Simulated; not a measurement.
Task: a ladder of methods at one geometry of C2H7FSSi, SMILES CC(F)([SiH3])S, with the program, Python API. Give the script and its output. Level of theory (for the species named): r2scan0, def2-SVP basis, multiplicity 1. The script varies functional: r2scan0, lda, r2scan, b3lyp.

```xyz
12

C    -0.7625   -0.0894    1.2143
C     0.4653    0.0627    0.3794
F     1.4217   -0.5747    1.0623
Si    0.4698   -0.6607   -1.3370
S     0.9446    1.8212    0.2204
H    -0.6714    0.3873    2.2059
H    -1.6351    0.4613    0.7333
H    -1.0479   -1.0794    1.3392
H     1.6957   -0.5691   -2.0201
H    -0.0121   -2.1010   -1.2637
H    -0.6394    0.0347   -2.1335
H    -0.1517    2.2518   -0.3665
```

`methods_c2h7fssi.py`
```python
from pathlib import Path
import logging
import sys
import warnings

import dft as az
import numpy as np

logging.basicConfig(stream=sys.stdout, format="%(levelname)s %(message)s")
logger = logging.getLogger("c2h7fssi")
logger.setLevel(logging.INFO)

BASIS = "def2-SVP"


def main() -> None:
    warnings.simplefilter("ignore", az.DeckWarning)

    system = (
        az.Crystal.molecule()
        .atom("C", (-0.7625, -0.0894, 1.2143))
        .atom("C", (0.4653, 0.0627, 0.3794))
        .atom("F", (1.4217, -0.5747, 1.0623))
        .atom("Si", (0.4698, -0.6607, -1.337))
        .atom("S", (0.9446, 1.8212, 0.2204))
        .atom("H", (-0.6714, 0.3873, 2.2059))
        .atom("H", (-1.6351, 0.4613, 0.7333))
        .atom("H", (-1.0479, -1.0794, 1.3392))
        .atom("H", (1.6957, -0.5691, -2.0201))
        .atom("H", (-0.0121, -2.101, -1.2637))
        .atom("H", (-0.6394, 0.0347, -2.1335))
        .atom("H", (-0.1517, 2.2518, -0.3665))
    )

    calc = system.calculation()
    calc = calc.basis(gaussian=BASIS).scf(lower_state_search="light")

    logger.info("functional    E (Ha)        dipole (D)   HOMO (eV)  LUMO (eV)")
    for name in ["r2scan0", "lda", "r2scan", "b3lyp"]:
        report = calc.functional(name).forces().orbitals().run(threads=1, runs_dir="runs").report
        lines = Path(report["orbitals_path"]).read_text().splitlines()
        field_of = lambda key: [line.split("=")[1].strip() for line in lines if line.startswith(key)]
        orbitals = [(27.211386 * float(e), s, float(n)) for e, s, n in zip(field_of("Ene="), field_of("Spin="), field_of("Occup="))]
        homo = max(e for e, _, n in orbitals if n > 0.5)
        lumo = min(e for e, _, n in orbitals if n < 0.5)
        dipole = 4.803205 * np.linalg.norm(report["charge_distribution"]["dipole_moment_e_ang"])
        logger.info(f"{name:10s} {report['free_energy_ev'] / 27.211386246:14.6f} {dipole:9.3f} {homo:11.3f} {lumo:10.3f}")


if __name__ == "__main__":
    main()
```

```console
$ python methods_c2h7fssi.py
INFO functional    E (Ha)        dipole (D)   HOMO (eV)  LUMO (eV)
INFO r2scan0       -867.389869     1.850      -7.168      0.415
INFO lda           -863.624462     1.701      -5.740     -0.863
INFO r2scan        -867.415600     1.753      -5.989     -0.409
INFO b3lyp         -867.599570     1.631      -6.686      0.084
```

Reading the output:
- These settings explore the input space; basis and method may be short of convergence.
- The geometry is a force-field or estimated start, not a minimum of this method, and the basis set is short of its limit. A lower total doesn't mark the better method: functionals have no common bound, and MP2 and coupled cluster aren't variational.
- b3lyp holds the VWN-RPA fit, as in Gaussian; the form of ORCA and Turbomole is b3lyp5.
- Levels such as HOMO and LUMO are orbital energies: with these approximate functionals they aren't the ionisation energy and electron affinity, and their gap isn't the fundamental gap.
- It ran for 28 s on 1 thread of Arm Neoverse V1, on a shared host, peak memory 0.33 GiB.

(Lines on the test bed's own set-up are left out of the output.)
